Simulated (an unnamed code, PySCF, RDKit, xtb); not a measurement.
# Which structure has the formula Si2H4OF2?, part 2 of 2

Given the formula Si2H4OF2 and nothing else, which arrangement of the atoms is the most stable in the gas at 200 K, and what are its properties?

xtb, the unnamed code and PySCF; isolated molecules.

## (12) c392a at CCSD(T)/def2-SVP

input.yaml

```yaml
crystal:
  periodic: [false, false, false]
  atoms:
    - {symbol: F, position_ang: [-1.355550, -2.310315, -1.925966]}
    - {symbol: F, position_ang: [0.188332, 0.427432, 0.527930]}
    - {symbol: O, position_ang: [-1.541171, 0.302252, -1.484114]}
    - {symbol: Si, position_ang: [-2.395638, -1.101141, -1.627277]}
    - {symbol: Si, position_ang: [-0.180814, 1.048554, -0.925020]}
    - {symbol: H, position_ang: [-3.307571, -0.974065, -2.785076]}
    - {symbol: H, position_ang: [-3.095056, -1.408739, -0.359014]}
    - {symbol: H, position_ang: [0.959330, 0.785870, -1.832402]}
    - {symbol: H, position_ang: [-0.476592, 2.487975, -0.755133]}
basis:
  gaussian: {orbitals: def2-SVP}
correlation: {method: ccsd_t, frozen_orbitals: {O: 1, H: 0, F: 1, Si: 5}}
```

On the command line:

```
$ dft run input.yaml --threads 1 --pin off --max-ram 2610MiB --events-out events.jsonl --progress --plain --runs-dir runs
```

Output (excerpt; [...] marks lines left out):

```text
Warning: RAYON_NUM_THREADS=1 ignored (pool sized by the plan → 1); use --threads N
Functional definition: HF
  name "HF"
[...]
918 factors; integrals over basis functions are off by at most 1.1e-3 eV
[...]
mean field -23231.69281352 eV, -853.7489638899 hartree, gradient 5.3e-7 eV, S^2 0.000000; 0 other end points of the search recorded, 0 dependent functions left out
13 core orbitals not correlated: weight in the atoms' cores, before any rotation towards them, 1.000 or more for the frozen orbitals, at most 0.000 for the correlated occupied ones
reference -23231.69281352 eV, -853.7489638899 hartree; 16, 16 occupied and 69, 69 virtual orbitals, 918 factors
second order -20.20015170 eV of doubles, -0.00000000 eV of singles
cycle   1  -20.53039899 eV  change   -3.3e-1 eV  update   1.1e-1
[...]
cycle   9  -21.14906999 eV  change   -6.6e-6 eV  update   1.0e-5
perturbative correction -0.36447479 eV, -0.0133942016 hartree
Total energy: -23253.20635830 eV, -854.5395720782 hartree
```

Wall time 6.9 s (1 thread of Intel Xeon 6975P-C (Granite Rapids), shared host).

## (13) Free energies and the winner

Energies in kcal/mol from c855a; G adds the thermal terms to the CCSD(T)/def2-SVP + MP2/def2-TZVPP - MP2/def2-SVP energy. The columns left of the relaxed level are at the tight-binding geometries.

```
label            SMILES     spin  GFN2-xTB  HF/STO-3G  r2SCAN-D4/def2-SVP  B3LYP-D3(BJ)/def2-SVP  HF/def2-SVP  MP2/def2-SVP  CCSD(T)/def2-SVP + MP2/def2-TZVPP - MP2/def2-SVP    G  share at equilibrium     T1
c855a  F[SiH](F)O[SiH3]  singlet       0.0        0.0                 0.0                    0.0          0.0           0.0                                               0.0  0.0               100.0 %  0.012
c392a   F[SiH2]O[SiH2]F  singlet      -4.4        4.9                 3.1                    2.2          2.1           2.5                                               2.4  3.3               < 0.1 %  0.012
```

Lowest found: c855a, `F[SiH](F)O[SiH3]`, a singlet of point group C1. Bond lengths: F1–Si4 1.613 Å, F2–Si4 1.612 Å, O3–Si4 1.624 Å, O3–Si5 1.673 Å, Si4–H6 1.466 Å, Si5–H7 1.486 Å, Si5–H8 1.489 Å, Si5–H9 1.487 Å. Some angles: F1–Si4–F2 106.2°, F1–Si4–O3 109.6°, F2–Si4–O3 109.8°, Si4–O3–Si5 148.5°, F1–Si4–H6 110.0°, F2–Si4–H6 109.7°, O3–Si4–H6 111.3°, O3–Si5–H7 107.9°, O3–Si5–H8 109.9°, O3–Si5–H9 109.0°.

```xyz
9

F    -0.6670    3.6662   -0.5608
F     0.8021    3.2826    1.5230
O    -0.6498    1.2794    0.5788
Si    0.2524    2.5716    0.1853
Si   -2.0650    0.6727    1.2337
H     1.3789    2.1939   -0.6735
H    -1.7379   -0.5960    1.9345
H    -2.6412    1.6534    2.1943
H    -3.0342    0.4127    0.1359
```

## (14) Density, orbitals and dipole (PBE0/def2-TZVPD)

input.yaml

```yaml
crystal:
  periodic: [false, false, false]
  atoms:
    - {symbol: F, position_ang: [-0.667041, 3.666198, -0.560814]}
    - {symbol: F, position_ang: [0.802060, 3.282569, 1.522968]}
    - {symbol: O, position_ang: [-0.649812, 1.279417, 0.578804]}
    - {symbol: Si, position_ang: [0.252407, 2.571570, 0.185284]}
    - {symbol: Si, position_ang: [-2.065049, 0.672671, 1.233716]}
    - {symbol: H, position_ang: [1.378855, 2.193881, -0.673530]}
    - {symbol: H, position_ang: [-1.737911, -0.595956, 1.934500]}
    - {symbol: H, position_ang: [-2.641210, 1.653402, 2.194297]}
    - {symbol: H, position_ang: [-3.034242, 0.412690, 0.135856]}
basis:
  gaussian:
    orbitals: def2-TZVPD
total_charge: 0
hamiltonian:
  xc: {name: PBE0}
output: {forces: true, orbitals: {seedname: orbitals}}
```

On the command line:

```
$ dft run input.yaml --threads 1 --pin off --max-ram 2610MiB --events-out events.jsonl --progress --plain --runs-dir runs
```

Output (excerpt; [...] marks lines left out):

```text
Warning: RAYON_NUM_THREADS=1 ignored (pool sized by the plan → 1); use --threads N
Functional definition: PBE0
  name "PBE0"
[...]
1374 factors; their error is unknown
[...]
mean field -23297.13367423 eV, -856.1538711637 hartree, gradient 1.8e-5 eV, S^2 0.000000; 0 other end points of the search recorded, 0 dependent functions left out
[...]
reference -23297.13372015 eV, -856.1538728512 hartree; 29, 29 occupied and 213, 213 virtual orbitals, 1374 factors
[...]
Atom 4 at    -2.065049     0.672671     1.233716 Å, force     0.466876     0.257768    -0.208888 eV/Å
Atom 5 at     1.378855     2.193881    -0.673530 Å, force    -0.058627     0.035905     0.048559 eV/Å
Atom 6 at    -1.737911    -0.595956     1.934500 Å, force     0.014386     0.084035    -0.057264 eV/Å
Atom 7 at    -2.641210     1.653402     2.194297 Å, force     0.058117    -0.059978    -0.071749 eV/Å
Atom 8 at    -3.034242     0.412690     0.135856 Å, force     0.088537     0.023030     0.053844 eV/Å
Dipole moment:    -0.056116    -0.325701    -0.049017 e Å
```

Run time: 8.7 s. Hardware: 1 thread of Intel Xeon 6975P-C (Granite Rapids), shared host; peak memory 0.69 GiB.

## (15) Frequencies after a tight-binding relaxation (GFN2-xTB)

start.xyz

```xyz
9
c855a
F     -0.667041     3.666198    -0.560814
F      0.802060     3.282569     1.522968
O     -0.649812     1.279417     0.578804
Si     0.252407     2.571570     0.185284
Si    -2.065049     0.672671     1.233716
H      1.378855     2.193881    -0.673530
H     -1.737911    -0.595956     1.934500
H     -2.641210     1.653402     2.194297
H     -3.034242     0.412690     0.135856
```

On the command line:

```
$ xtb start.xyz --gfn 2 --ohess tight
```

Output (excerpt; [...] marks lines left out):

```text
[...]
         ::                     SUMMARY                     ::
         :::::::::::::::::::::::::::::::::::::::::::::::::::::
         :: total energy             -19.277426874568 Eh    ::
         :: gradient norm              0.000153717846 Eh/a0 ::
         :: HOMO-LUMO gap              6.158449730885 eV    ::
         ::.................................................::
         :: SCC energy               -19.375685138841 Eh    ::
         :: -> isotropic ES            0.072483836932 Eh    ::
         :: -> anisotropic ES         -0.002077015768 Eh    ::
         :: -> anisotropic XC         -0.003281279678 Eh    ::
         :: -> dispersion             -0.005394342405 Eh    ::
         :: repulsion energy           0.098258264273 Eh    ::
         :: add. restraining           0.000000000000 Eh    ::
         :: total charge               0.000000000000 e     ::
         :::::::::::::::::::::::::::::::::::::::::::::::::::::
[...]
          | TOTAL ENERGY              -19.277426874568 Eh   |
          | TOTAL ENTHALPY            -19.226108019562 Eh   |
          | TOTAL FREE ENERGY         -19.268354742101 Eh   |
          | GRADIENT NORM               0.000153679086 Eh/α |
[...]
```

## (16) Electronic excitations (TD-B3LYP/def2-SVPD)

An in-house driver calls PySCF's response routines at TD-B3LYP/def2-SVPD; it has no typed input.

Output:

```text
coarse grid: 8992 points
cycle   1  E = -855.8969326093  dE =  3.364e-01  |g| = 9.742e-01  |ddm| = 4.158e+00
cycle   2  E = -855.5769017084  dE =  3.200e-01  |g| = 1.650e+00  |ddm| = 2.446e+00
cycle   3  E = -856.0610228365  dE = -4.841e-01  |g| = 1.090e-01  |ddm| = 1.428e+00
cycle   4  E = -856.0626618466  dE = -1.639e-03  |g| = 7.518e-02  |ddm| = 2.198e-01
cycle   5  E = -856.0636035200  dE = -9.417e-04  |g| = 9.340e-03  |ddm| = 5.918e-02
cycle   6  E = -856.0636235478  dE = -2.003e-05  |g| = 7.326e-04  |ddm| = 2.023e-02
cycle   7  E = -856.0636236890  dE = -1.412e-07  |g| = 1.620e-04  |ddm| = 1.363e-03
final grid: 79760 points
cycle   8  E = -856.1740210945  dE = -9.279e-06  |g| = 1.997e-03  |ddm| = 3.737e-02
cycle   9  E = -856.1740202103  dE =  8.842e-07  |g| = 3.076e-03  |ddm| = 4.188e-03
cycle  10  E = -856.1740217774  dE = -1.567e-06  |g| = 1.425e-04  |ddm| = 2.408e-03
cycle  11  E = -856.1740217800  dE = -2.564e-09  |g| = 1.204e-04  |ddm| = 3.188e-04
cycle  12  E = -856.1740217825  dE = -2.563e-09  |g| = 1.944e-05  |ddm| = 1.059e-04
cycle  13  E = -856.1740217826  dE = -8.276e-11  |g| = 2.724e-06  |ddm| = 3.195e-05
converged SCF energy = -856.1740217826

Static polarisability (au): isotropic 53.499, principal 50.072 50.284 60.139

Singlet excitations
state   eV       nm        f      main configurations
  1   7.6153    162.8   0.00019   H->L 0.99
  2   7.7071    160.9   0.00420   H-1->L 0.99
  3   8.6131    143.9   0.05870   H->L+1 0.98
  4   8.7030    142.5   0.05942   H-1->L+1 0.97
  5   8.9813    138.0   0.00072   H-1->L+2 0.40, H->L+4 0.27, H-1->L+5 0.18
  6   9.0325    137.3   0.05434   H->L+2 0.80, H-1->L+2 0.12
  7   9.1268    135.8   0.03118   H-1->L+2 0.46, H->L+4 0.24, H-1->L+5 0.12
  8   9.2113    134.6   0.02415   H->L+3 0.92

Triplet excitations (Tamm-Dancoff, eV): 7.2274 7.3044 8.2209
```

The roots found:

```
excited state  energy (eV)  strength
            1        7.615    0.0002
            2        7.707    0.0042
            3        8.613    0.0587
            4        8.703    0.0594
            5        8.981    0.0007
            6        9.033    0.0543
            7        9.127    0.0312
            8        9.211    0.0242
```

## (17) NMR shieldings (GIAO PBE0/pcSseg-1)

An in-house driver calls PySCF's response routines at GIAO PBE0/pcSseg-1; it has no typed input.

Output:

```text
coarse grid: 8992 points
cycle   1  E = -855.7475816948  dE =  3.278e-01  |g| = 9.636e-01  |ddm| = 2.753e+00
cycle   2  E = -855.5558476345  dE =  1.917e-01  |g| = 1.449e+00  |ddm| = 1.397e+00
cycle   3  E = -855.8966202140  dE = -3.408e-01  |g| = 8.821e-02  |ddm| = 8.863e-01
cycle   4  E = -855.8976132976  dE = -9.931e-04  |g| = 5.535e-02  |ddm| = 8.939e-02
cycle   5  E = -855.8980783783  dE = -4.651e-04  |g| = 7.167e-03  |ddm| = 2.977e-02
cycle   6  E = -855.8980861386  dE = -7.760e-06  |g| = 8.197e-04  |ddm| = 6.357e-03
final grid: 79760 points
cycle   7  E = -855.9465817687  dE = -1.263e-05  |g| = 7.402e-03  |ddm| = 8.958e-03
cycle   8  E = -855.9465668565  dE =  1.491e-05  |g| = 1.184e-02  |ddm| = 1.005e-02
cycle   9  E = -855.9465904536  dE = -2.360e-05  |g| = 3.825e-04  |ddm| = 6.525e-03
cycle  10  E = -855.9465904743  dE = -2.079e-08  |g| = 1.129e-04  |ddm| = 2.930e-04
cycle  11  E = -855.9465904760  dE = -1.629e-09  |g| = 4.086e-05  |ddm| = 7.929e-05
cycle  12  E = -855.9465904762  dE = -2.312e-10  |g| = 6.138e-06  |ddm| = 2.462e-05
converged SCF energy = -855.9465904762

GIAO shielding tensors (ppm)
atom      isotropic    diamagn.    paramagn.     s11        s22        s33       span
  0 F      312.575     467.258    -154.682    255.264    282.623    399.839    144.575
  1 F      311.722     467.360    -155.638    251.413    283.714    400.038    148.625
  2 O      286.818     397.824    -111.006    261.386    290.464    308.605     47.219
  3 Si     418.461     876.845    -458.384    406.790    411.016    437.577     30.787
  4 Si     385.948     877.701    -491.754    344.225    355.705    457.913    113.689
  5 H       26.901      30.000      -3.099     23.388     23.879     33.438     10.050
  6 H       26.288      28.852      -2.564     23.074     24.596     31.195      8.120
  7 H       26.076      26.799      -0.723     22.684     24.897     30.647      7.963
  8 H       26.200      28.284      -2.084     22.935     24.633     31.031      8.097
```

Isotropic shieldings, averaged over atoms that the bond graph makes equivalent (absolute, not shifts):

```
     atoms  shielding (ppm)
    F1, F2            312.1
        O3            286.8
       Si4            418.5
       Si5            385.9
        H6            26.90
H7, H8, H9            26.19
```

## (18) The cation at the same geometry (PBE0/def2-TZVPD)

input.yaml

```yaml
basis:
  gaussian:
    orbitals: def2-TZVPD
crystal:
  periodic: [false, false, false]
  atoms:
    - symbol: F
      position_ang: [-0.667041, 3.666198, -0.560814]
    - symbol: F
      position_ang: [0.802060, 3.282569, 1.522968]
    - symbol: O
      position_ang: [-0.649812, 1.279417, 0.578804]
    - symbol: Si
      position_ang: [0.252407, 2.571570, 0.185284]
    - symbol: Si
      position_ang: [-2.065049, 0.672671, 1.233716]
    - symbol: H
      position_ang: [1.378855, 2.193881, -0.673530]
    - symbol: H
      position_ang: [-1.737911, -0.595956, 1.934500]
    - symbol: H
      position_ang: [-2.641210, 1.653402, 2.194297]
    - symbol: H
      position_ang: [-3.034242, 0.412690, 0.135856]
total_charge: 1
magnetization:
  spin_polarized: true
  initial_magnetization: 1
hamiltonian:
  xc: pbe0
```

On the command line:

```
$ dft run input.yaml --threads 1 --pin off --max-ram 2610MiB --events-out events.jsonl --progress --plain --runs-dir runs
```

Output (excerpt; [...] marks lines left out):

```text
Warning: RAYON_NUM_THREADS=1 ignored (pool sized by the plan → 1); use --threads N
Functional definition: PBE0
  name "PBE0"
[...]
1374 factors; their error is unknown
[...]
mean field -23285.43549242 eV, -855.7239709114 hartree, gradient 2.7e-6 eV, S^2 0.759694; 5 other end points of the search recorded, 0 dependent functions left out
reference -23285.43553780 eV, -855.7239725790 hartree; 29, 28 occupied and 213, 214 virtual orbitals, 1374 factors
Total energy: -23285.43553780 eV, -855.7239725790 hartree
```

It took 51 s on 1 thread of Intel Xeon 6975P-C (Granite Rapids), shared host; peak memory 1.2 GiB.

Difference from the parent: 11.70 eV.

## (19) The anion at the same geometry (PBE0/def2-TZVPD)

input.yaml

```yaml
crystal:
  periodic: [false, false, false]
  atoms:
    - {symbol: F, position_ang: [-0.667041, 3.666198, -0.560814]}
    - {symbol: F, position_ang: [0.802060, 3.282569, 1.522968]}
    - {symbol: O, position_ang: [-0.649812, 1.279417, 0.578804]}
    - {symbol: Si, position_ang: [0.252407, 2.571570, 0.185284]}
    - {symbol: Si, position_ang: [-2.065049, 0.672671, 1.233716]}
    - {symbol: H, position_ang: [1.378855, 2.193881, -0.673530]}
    - {symbol: H, position_ang: [-1.737911, -0.595956, 1.934500]}
    - {symbol: H, position_ang: [-2.641210, 1.653402, 2.194297]}
    - {symbol: H, position_ang: [-3.034242, 0.412690, 0.135856]}
basis:
  gaussian: {orbitals: def2-TZVPD}
total_charge: -1
magnetization: {spin_polarized: true, initial_magnetization: 1}
hamiltonian: {xc: {name: PBE0}}
scf: {lower_state_search: off}
```

On the command line:

```
$ dft run input.yaml --threads 1 --pin off --max-ram 2610MiB --events-out events.jsonl --progress --plain --runs-dir runs
```

Output (excerpt; [...] marks lines left out):

```text
Warning: RAYON_NUM_THREADS=1 ignored (pool sized by the plan → 1); use --threads N
Functional definition: PBE0
  name "PBE0"
[...]
1374 factors; their error is unknown
[...]
mean field -23296.20096158 eV, -856.1195946059 hartree, gradient 9.3e-6 eV, S^2 0.750919; 0 other end points of the search recorded, 0 dependent functions left out
reference -23296.20100392 eV, -856.1195961619 hartree; 30, 29 occupied and 212, 213 virtual orbitals, 1374 factors
Total energy: -23296.20100392 eV, -856.1195961619 hartree
Checks for a lower state left out: stability, starts, cluster_reference, orbital_swaps, neighbouring_geometries, increment
```

Wall time 19 s (1 thread of Intel Xeon 6975P-C (Granite Rapids), shared host); peak memory 0.73 GiB.

Parent less the species with the added electron: -0.93 eV. The extra electron isn't bound at this geometry, so the number measures the basis, not the molecule.

## (20) The triplet at the same geometry (PBE0/def2-TZVPD)

Changes to input.yaml since step 19:

```diff
@@ -1 +1,3 @@
+basis:
+  gaussian: {orbitals: def2-TZVPD}
 crystal:
@@ -12,7 +14,3 @@
     - {symbol: H, position_ang: [-3.034242, 0.412690, 0.135856]}
-basis:
-  gaussian: {orbitals: def2-TZVPD}
-total_charge: -1
-magnetization: {spin_polarized: true, initial_magnetization: 1}
-hamiltonian: {xc: {name: PBE0}}
-scf: {lower_state_search: off}
+magnetization: {spin_polarized: true, initial_magnetization: 2}
+hamiltonian: {xc: pbe0}
```

On the command line:

```
$ dft run input.yaml --threads 1 --pin off --max-ram 2610MiB --events-out events.jsonl --progress --plain --runs-dir runs
```

Output (excerpt; [...] marks lines left out):

```text
Warning: RAYON_NUM_THREADS=1 ignored (pool sized by the plan → 1); use --threads N
Functional definition: PBE0
  name "PBE0"
[...]
1374 factors; their error is unknown
[...]
mean field -23289.94650481 eV, -855.8897475589 hartree, gradient 8.2e-6 eV, S^2 2.006637; 4 other end points of the search recorded, 0 dependent functions left out
reference -23289.94656242 eV, -855.8897496761 hartree; 30, 28 occupied and 212, 214 virtual orbitals, 1374 factors
Total energy: -23289.94656242 eV, -855.8897496761 hartree
```

It took 43 s on 1 thread of Intel Xeon 6975P-C (Granite Rapids), shared host; peak memory 1.2 GiB.

It lies 7.19 eV above the singlet.

## (21) What came out

The summary covers parts 1 to 2.

```
                                                        quantity                                                                    value
                                          lowest structure found                                            F[SiH](F)O[SiH3], singlet, C1
                                                   next finalist                       F[SiH2]O[SiH2]F, singlet, 3.3 kcal/mol higher in G
                       share at equilibrium, among the finalists                                                                  100.0 %
                                                          funnel  31 starts, 26 minima at GFN2-xTB, 7 screening runs, 3 relaxed, 2 ranked
harmonic wavenumbers, lowest and highest (B3LYP-D3(BJ)/def2-SVP)                                                         23 and 2365 cm⁻¹
                             rotational constants, same geometry                                            0.1882, 0.05838, 0.05087 cm⁻¹
                                 dipole moment (PBE0/def2-TZVPD)                                                                   1.60 D
                                   HOMO energy (PBE0/def2-TZVPD)                                                                 -9.48 eV
                                   LUMO energy (PBE0/def2-TZVPD)                                                                 -0.39 eV
                                 HOMO–LUMO gap (PBE0/def2-TZVPD)                                                                  9.09 eV
                          lowest excitation (TD-B3LYP/def2-SVPD)                                                      7.62 eV (f = 0.000)
                    strongest of the states computed, same level                                                      8.70 eV (f = 0.059)
             lowest triplet excitation, same level, Tamm-Dancoff                                                                  7.23 eV
                                      vertical ionisation energy                                                                 11.70 eV
                                      vertical electron affinity                       -0.93 eV (unbound: the value depends on the basis)
                                   vertical triplet less singlet                                                                 +7.19 eV
```

What this shows: The lowest structure found is `F[SiH](F)O[SiH3]`. The margin of 3.3 kcal/mol over the next finalist is beyond the usual error of the last level; it says nothing of structures that weren't ranked. HF/STO-3G, r2SCAN-D4/def2-SVP, B3LYP-D3(BJ)/def2-SVP, HF/def2-SVP and MP2/def2-SVP already put its bonding pattern lowest among the structures in one piece; GFN2-xTB favours the singlet F[SiH2]O[SiH2]F (c392b, not a finalist). One minimum inside the window was never screened. Lowest found is not proven lowest: the search is finite, and each finalist counts with one conformer. Patterns outside the rules of the enumeration were met only by chance.
